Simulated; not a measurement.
# A free layer of TaS2

Method: DFT PBE+D3(BJ), scalar-relativistic, plane waves, PAW.

## (1) The structure to begin with

Symmetry: P-3m1, No. 164, trigonal system. The conventional cell has a = 3.344 Å, b = 3.344 Å, c = 32.180 Å, α = 90.00°, β = 90.00°, γ = 120.00°. Around S (site symmetry 3m) lie 3 Ta at 2.47 Å. Ta (site symmetry -3m) is surrounded by 6 S at 2.47 Å.

Structure file:

```cif
data_structure
_symmetry_space_group_name_H-M 'P 1'
_symmetry_Int_Tables_number 1
_cell_length_a 3.3435
_cell_length_b 3.3435
_cell_length_c 32.1803
_cell_angle_alpha 90.000
_cell_angle_beta 90.000
_cell_angle_gamma 120.000
_cell_volume 311.55
loop_
_atom_site_label
_atom_site_type_symbol
_atom_site_fract_x
_atom_site_fract_y
_atom_site_fract_z
_atom_site_occupancy
S1 S 0.66667 0.33333 0.45207 1
Ta1 Ta 0.00000 0.00000 0.50000 1
S2 S 0.33333 0.66667 0.54793 1
```

The sheet was relaxed beforehand at this level: -11740.3388 eV a cell, work function 5.08 eV.

## (2) The same atoms with PBE+D3(BJ) with spin-orbit coupling

Along c the cell is not periodic, so the sheet has no images above or below.

Contents of input.yaml:

```yaml
crystal:
  lattice:
    - [3.3435339187, 0.0, 0.0]
    - [-1.6717669593, 2.895585312, 0.0]
    - [0.0, 0.0, 32.1803051422]
  atoms:
    - { symbol: S, position: [0.6666666667, 0.3333333333, 0.4520651206] }
    - { symbol: Ta, position: [0.0, 0.0, 0.5] }
    - { symbol: S, position: [0.3333333333, 0.6666666667, 0.5479348794] }
  periodic: [true, true, false]
basis:
  ecutwfc: 420
kpoints:
  mp_grid: { grid: [15, 15, 1] }
  band_path:
    path:
      - [0, 0, 0]
      - [0.5, 0, 0]
      - [0.333333333333, 0.333333333333, 0]
      - [0, 0, 0]
    npoints: 16
hamiltonian:
  xc: pbe
  dispersion: d3bj
scf:
  occupations: { method: gaussian, width: 0.1 }
output:
  forces: true
  stress: true
  eigenvalues: true
  populations: true
magnetization:
  noncollinear: true
  spin_orbit: true
```

What time and memory should one allow on 1 thread of an Arm CPU, shared host?

About 2.5 min, with a peak of 1 GiB.
